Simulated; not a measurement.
# Ag-Pd random alloys: few random alloy cells with their mixing energies in Python

The task is a few random alloy cells with their mixing energies, for Ag-Pd random alloys.

Program: an electronic-structure code, driven from Python. Level of theory: DFT PBE, plane waves, PAW. These are calculated values, not measurements.

### Step 1. The structure

Ag Fm-3m: The structure is cubic, space group Fm-3m (No. 225). The conventional cell has a = 4.090 Å, b = 4.090 Å, c = 4.090 Å, α = 90.00°, β = 90.00°, γ = 90.00°. Ag (site symmetry m-3m) is surrounded by 12 Ag at 2.89 Å.

Pd Fm-3m: The structure is cubic, space group Fm-3m (No. 225). Conventional cell: a = 3.890 Å, b = 3.890 Å, c = 3.890 Å, α = 90.00°, β = 90.00°, γ = 90.00°. Around Pd (site symmetry m-3m) lie 12 Pd at 2.75 Å.

Ag3Pd5 I4/mmm: It takes space group I4/mmm (No. 139, tetragonal). Conventional cell: a = 5.607 Å, b = 5.607 Å, c = 7.930 Å, α = 90.00°, β = 90.00°, γ = 90.00°. Around Pd (site symmetry 2/m) lie 6 Pd at 2.80 Å and 6 Ag at 2.80 Å. Ag (site symmetry 4/mmm) is surrounded by 4 Ag at 2.80 Å and 8 Pd at 2.80 Å. Ag (site symmetry mmm) is surrounded by 2 Ag at 2.80 Å and 10 Pd at 2.80 Å. Only part of the 4 independent sites is listed.

Ag3Pd5 R-3m: It takes space group R-3m (No. 166, trigonal). Conventional cell: a = 5.607 Å, b = 5.607 Å, c = 13.735 Å, α = 90.00°, β = 90.00°, γ = 120.00°. Pd (site symmetry -3m) is surrounded by 6 Ag at 2.80 Å and 6 Pd at 2.80 Å. Around Ag (site symmetry 2/m) lie 8 Pd at 2.80 Å and 4 Ag at 2.80 Å. Pd (site symmetry 2/m) has 4 Ag at 2.80 Å and 8 Pd at 2.80 Å as nearest neighbours. Only part of the 4 independent sites is listed.

The script holds or builds the structure itself.

### Step 2. The script

Input file run_random_alloy.py:

```python
"""Random Ag-Pd cells of 8 mixed sites, after relaxing atoms and volume at fixed cell shape."""

from collections import Counter
import warnings

import dft as az
import numpy as np

FUNCTIONAL = "pbe"
ECUT = 450
TOLERANCE = 1e-07
KSPACING = 0.3
SMEARING = "gaussian"
WIDTH_EV = 0.1


def fcc(A, a):
    return (
        az.Lattice.fcc(a)
        .space_group(225)
        .atom(A, [0, 0, 0])
        .primitive()
    )

A_FIRST, A_LAST = 4.09, 3.89


def run_phase(name, crystal):
    calc = (
        crystal.calculation()
        .functional(FUNCTIONAL)
        .basis(ECUT)
        .scf(tolerance=TOLERANCE)
        .kpoints(spacing=KSPACING)
        .occupations(SMEARING, width=WIDTH_EV)
        .band_table()
    )
    calc = calc.relax(force_tolerance=0.01, fix_cell=["shape"])
    return calc.run()


def volume_per_atom(outcome):
    return abs(np.linalg.det(outcome.lattice.cell_ang)) / len(outcome.lattice.sites)


def counts(outcome):
    return Counter(site.symbol for site in outcome.lattice.sites)


def main() -> None:
    warnings.simplefilter("ignore", az.DeckWarning)

    phases = {"Ag": fcc("Ag", A_FIRST), "Pd": fcc("Pd", A_LAST)}
    for k in [5]:
        a = A_FIRST + (A_LAST - A_FIRST) * k / 8
        supercell = fcc("Ag", a).supercell(2).resolved()
        for seed in [22, 29]:
            drawn = supercell.site_disorder().occupy("Ag", Ag=8 - k, Pd=k).random(seed=seed)
            phases[f"Ag{8 - k}Pd{k} seed {seed}"] = drawn.crystal

    done = {name: run_phase(name, crystal) for name, crystal in phases.items()}

    # mixing quantities against the straight line between the end members, both on this lattice
    x = {name: counts(o)["Pd"] / (counts(o)["Ag"] + counts(o)["Pd"]) for name, o in done.items()}
    first, last = min(x, key=x.get), max(x, key=x.get)
    energy = {name: o.report["energy_sigma0_ev"] / len(o.lattice.sites) for name, o in done.items()}
    volume = {name: volume_per_atom(o) for name, o in done.items()}
    rows = []
    for name in sorted(done, key=x.get):
        line = lambda table: (1 - x[name]) * table[first] + x[name] * table[last]
        rows.append((name, x[name], 1000 * (energy[name] - line(energy)), volume[name], 100 * (volume[name] / line(volume) - 1)))
    print("| cell | x(Pd) | E_mix (meV/atom) | V (A^3/atom) | excess V (%) |")
    print("| --- | --- | --- | --- | --- |")
    for row in rows:
        print(f"| {row[0]} | {row[1]:.3f} | {row[2]:+.1f} | {row[3]:.3f} | {row[4]:+.2f} |")


if __name__ == "__main__":
    main()
```

### Step 3. What the engine is handed

The engine receives this input (first run):

```yaml
crystal:
  lattice:
    bravais: fcc
    a: 4.09
  space_group: 225
  atoms:
    - { symbol: Ag, position: [0.0, 0.0, 0.0] }
  reduce_to_primitive: true
basis:
  ecutwfc: 450.0
kpoints:
  mp_grid:
    kspacing: 0.3
hamiltonian:
  xc: pbe
scf:
  convergence:
    dr2_threshold: 1.0e-07
  occupations:
    method: gaussian
    width: 0.1
relax:
  f_tol: 0.01
  cell:
    fix: [shape]
output:
  eigenvalues: true
```

### Step 4. Running it

Launch:

```sh
$ python run_random_alloy.py
```

Log:

```text
| cell | x(Pd) | E_mix (meV/atom) | V (A^3/atom) | excess V (%) |
| --- | --- | --- | --- | --- |
| Ag | 0.000 | +0.0 | 17.791 | +0.00 |
| Ag3Pd5 seed 22 | 0.625 | -6.1 | 16.172 | -0.40 |
| Ag3Pd5 seed 29 | 0.625 | -20.3 | 16.157 | -0.49 |
| Pd | 1.000 | +0.0 | 15.305 | +0.00 |
```

It took 1.9 min on 1 thread of Arm Neoverse V2, shared host; peak memory 0.6 GiB.

Lines on the test bed's own set-up are left out of the output.

### Step 5. What each run gave

The 4 runs, in the order started:

```
run            system  space group at the end  energy (eV/atom)  from the elements (meV/atom)  final volume (Å³/atom)  pressure (GPa)  SCF cycles in all  CPU time (s)
  1       Ag (1 atom)                   Fm-3m        -7590.5721                           0.0                   17.79            0.03                 24           2.9
  2       Pd (1 atom)                   Fm-3m        -6972.8627                           0.0                   15.30           -0.02                 24           2.7
  3  Ag3Pd5 (8 atoms)                  I4/mmm        -7204.5098                          -6.1                   16.17            0.03                 34            52
  4  Ag3Pd5 (8 atoms)                    R-3m        -7204.5241                         -20.3                   16.16           -0.01                 35            55
```

Energies are extrapolated to zero smearing width, as in the script. Totals carry meaning only in balanced differences at one level of theory.

### Step 6. Path of the relaxation of run 2

Step by step:

```csv
step,E - E(step 1) (eV/cell),largest force component (eV/Å),pressure (GPa),volume (Å³)
1,0.0000,0.0000,7.39,14.72
2,-0.0073,0.0000,-3.99,15.70
3,-0.0125,0.0000,-0.37,15.34
4,-0.0126,0.0000,-0.01,15.30
5,-0.0130,0.0000,-0.02,15.30
```

Step 1 is the start. Step 5 repeats the geometry before it on a plane-wave basis chosen anew for that cell, so its energy need not be comparable with the rows above.

Lengths and angles in the start's conventional setting:

|  | before | after | change |
| --- | --- | --- | --- |
| a (Å) | 3.890 | 3.941 | +1.3 % |
| b (Å) | 3.890 | 3.941 | +1.3 % |
| c (Å) | 3.890 | 3.941 | +1.3 % |
| volume (Å³/atom) | 14.72 | 15.30 | +4.0 % |
| shortest distance (Å) | 2.751 | 2.787 | +1.3 % |
| space group (0.01 Å) | Fm-3m | Fm-3m | same |

Forces and stress were held to the start's 48 operations: a distortion of lower symmetry was not tested.

### Step 7. How the relaxation of run 3 went

Relaxation path:

| step | energy from step 1 (eV/cell) | largest force component (eV/Å) | pressure (GPa) | volume (Å³) |
| --- | --- | --- | --- | --- |
| 1 | 0.0000 | 0.0000 | 5.59 | 124.67 |
| 2 | -0.0142 | 0.0000 | -4.15 | 133.87 |
| 3 | -0.0760 | 0.0000 | -0.39 | 129.79 |
| 4 | -0.0767 | 0.0000 | 0.03 | 129.38 |
| 5 | -0.0794 | 0.0000 | 0.03 | 129.38 |

Step 1 is the start. Step 5 repeats the geometry before it on a plane-wave basis chosen anew for that cell, so its energy need not be comparable with the rows above.

Lengths and angles in the start's conventional setting:

|  | before | after | change |
| --- | --- | --- | --- |
| a (Å) | 5.607 | 5.677 | +1.2 % |
| b (Å) | 5.607 | 5.677 | +1.2 % |
| c (Å) | 7.930 | 8.029 | +1.2 % |
| volume (Å³/atom) | 15.58 | 16.17 | +3.8 % |
| shortest distance (Å) | 2.804 | 2.839 | +1.2 % |
| space group (0.01 Å) | I4/mmm | I4/mmm | same |

Forces and stress were held to the start's 16 operations: a distortion of lower symmetry was not tested.

### Step 8. Results

```
                                  quantity         value
                             runs compared             4
energy of Ag3Pd5 (run 3) from the elements   -6 meV/atom
energy of Ag3Pd5 (run 4) from the elements  -20 meV/atom
```

In words: Ag3Pd5 lies 20 meV/atom below its elements, the most of the cells tried. In CPU time, run 4 cost about 20 times as much as run 2. In run 2, the volume grew by 4.0 % over 3 moves, and the space group stayed Fm-3m. In run 3, the volume grew by 3.8 % over 3 moves, and the space group stayed I4/mmm. Caveats:
- The program warned that this SCF threshold is loose for forces or stresses.
- Atoms and volume are relaxed with the cell's shape held, which in cells of lower than cubic symmetry can hide stresses and shift volumes.
- Cells of eight mixed sites are far from the random limit, and both end members stand on the same lattice, which need not be their own. Differences under about 40 meV an atom lie within the error of mesh and functional.
- The cells are prototypes set up for this calculation and needn't exist.
